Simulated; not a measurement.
**CClF2NSi: geometry optimisation from a Python script**

What geometry does CClF2NSi take? The task is a geometry optimisation, for CClF2NSi.

Computed with an electronic-structure code through its Python package. Level of theory: PBE+D3(BJ)/6-31G*.

### Step 1. The structure

Bond lengths: N1–C2 1.228 Å, C2–Si3 1.909 Å, Si3–F4 1.522 Å, Si3–F5 1.616 Å, Si3–Cl6 2.059 Å. Angles: N1–C2–Si3 178.9°, C2–Si3–F4 108.4°, C2–Si3–F5 108.9°, C2–Si3–Cl6 109.6°, F4–Si3–F5 109.2°, F4–Si3–Cl6 111.6°, F5–Si3–Cl6 109.0°.

The script holds or builds the structure itself.

### Step 2. Script

opt_cclf2nsi.py reads:

```python
"""Geometry optimisation of CClF2NSi."""

import dft as az
import numpy as np

GEOMETRY = """
N     2.01760   -1.16220    1.12740
C     1.05890   -0.63040    0.57350
Si   -0.43350    0.16800   -0.30840
F    -1.48680   -0.90610   -0.54020
F     0.05150    0.75200   -1.73490
Cl   -1.16570    1.71470    0.83630
"""

cclf2nsi = az.Crystal.molecule()
for line in GEOMETRY.strip().splitlines():
    symbol, *xyz = line.split()
    cclf2nsi = cclf2nsi.atom(symbol, [float(v) for v in xyz])

setup = (
    cclf2nsi.calculation()
    .basis(gaussian="6-31G*")
    .functional("pbe", dispersion="d3bj")
    .scf(lower_state_search="off")
)
symbols = [site.symbol for site in cclf2nsi.cartesian_sites]
start = np.array([site.position_ang for site in cclf2nsi.cartesian_sites], dtype=float)
def progress(event):
    if event["event"] == "relax_step":
        row = event["data"]
        print(f"step {row['step']:3d}  E = {row['lagrangian_ev']:.6f} eV  largest force component {row['allowed_force_max_ev_ang']:.4f} eV/A")


summary = setup.relax(force_tolerance=0.02).session().plan().execute(on_event=progress).report
end = np.array(summary["positions_ang"])

print("reference energy %16.6f eV" % summary["reference_energy_ev"])
print("total energy     %16.6f eV" % summary["free_energy_ev"])
print("occupied orbitals outside the frozen core (up, down):", summary["n_occupied"], " frozen:", summary["n_frozen"], " virtual:", summary["n_virtual"])

print("final positions (A) and the move of each atom")
for symbol, xyz, old in zip(symbols, end, start):
    print(f"{symbol:2s} {xyz[0]:10.5f} {xyz[1]:10.5f} {xyz[2]:10.5f}   {np.linalg.norm(xyz - old):7.4f}")

charges = summary["charge_distribution"]
print("dipole moment", round(4.803205 * float(np.linalg.norm(charges["dipole_moment_e_ang"])), 3), "D")
print("Mulliken:", [(s, round(q, 3)) for s, q in zip(symbols, charges["mulliken_charges_e"])])
with open("cclf2nsi_opt.xyz", "w") as handle:
    handle.write(f"{len(symbols)}\nrelaxed CClF2NSi\n")
    handle.writelines(f"{s:2s} {x:11.6f} {y:11.6f} {z:11.6f}\n" for s, (x, y, z) in zip(symbols, end))
```

### Step 3. Launch

Started as:

```console
$ python opt_cclf2nsi.py
```

The program printed:

```text
step   1  E = -28346.733292 eV  largest force component 4.0033 eV/A
step   2  E = -28347.016070 eV  largest force component 1.8828 eV/A
step   3  E = -28347.066784 eV  largest force component 0.3018 eV/A
step   4  E = -28347.068948 eV  largest force component 0.0220 eV/A
step   5  E = -28347.069022 eV  largest force component 0.0182 eV/A
reference energy    -28346.919628 eV
total energy        -28347.069055 eV
occupied orbitals outside the frozen core (up, down): [31, 31]  frozen: 0  virtual: [67, 67]
final positions (A) and the move of each atom
N     1.94821   -1.10124    1.09550    0.0977
C     1.03466   -0.61079    0.54426    0.0427
Si   -0.39446    0.17330   -0.29504    0.0416
F    -1.51626   -0.94053   -0.53279    0.0459
F     0.09430    0.73531   -1.70956    0.0525
Cl   -1.12445    1.67995    0.85132    0.0560
dipole moment 1.608 D
Mulliken: [('N', -0.268), ('C', 0.104), ('Si', 0.863), ('F', -0.274), ('F', -0.274), ('Cl', -0.151)]
```

It took 8 s on 1 thread of AMD EPYC 9B14 (Zen 4), shared host; peak memory 0.22 GiB.

File cclf2nsi_opt.xyz afterwards:

```xyz
6
relaxed CClF2NSi
N     1.948208   -1.101239    1.095504
C     1.034664   -0.610789    0.544264
Si   -0.394457    0.173302   -0.295040
F    -1.516263   -0.940530   -0.532788
F     0.094300    0.735307   -1.709555
Cl   -1.124452    1.679950    0.851315
```

### Step 4. The run's own record

From the engine's report, whether the script printed it or not:

| item | value |
| --- | --- |
| SCF cycles in all | 52 |
| orbitals | 98 |
| total energy (eV) | -28347.06905 |

### Step 5. Path of the relaxation

Step by step:

```
step  energy from step 1 (eV)  largest force component (eV/Å)
   1                   0.0000                          4.0033
   2                  -0.2828                          1.8828
   3                  -0.3335                          0.3018
   4                  -0.3357                          0.0220
   5                  -0.3357                          0.0182
```

Step 1 is the start.

Before: Bond lengths: N1–C2 1.228 Å, C2–Si3 1.909 Å, Si3–F4 1.522 Å, Si3–F5 1.616 Å, Si3–Cl6 2.059 Å. Angles: N1–C2–Si3 178.9°, C2–Si3–F4 108.4°, C2–Si3–F5 108.9°, C2–Si3–Cl6 109.6°, F4–Si3–F5 109.2°, F4–Si3–Cl6 111.6°, F5–Si3–Cl6 109.0°.

After: Bond lengths: N1–C2 1.174 Å, C2–Si3 1.833 Å, Si3–F4 1.599 Å, Si3–F5 1.599 Å, Si3–Cl6 2.029 Å. Angles: N1–C2–Si3 179.1°, C2–Si3–F4 108.5°, C2–Si3–F5 108.5°, C2–Si3–Cl6 109.8°, F4–Si3–F5 109.1°, F4–Si3–Cl6 110.4°, F5–Si3–Cl6 110.4°.

### Step 6. What came out

```
                    quantity           value
                total energy  -28347.0691 eV
               dipole moment          1.61 D
     moves of the relaxation               4
               energy gained        0.336 eV
last largest force component     0.0182 eV/Å
```

What this shows: After 4 moves the largest shift is 0.098 Å, of atom 1 (N). Caveats:
- The end point is the stationary point reached from this start; no frequency run checks that it is a minimum, and the basis set is modest.
- Total less reference energy is the dispersion correction.
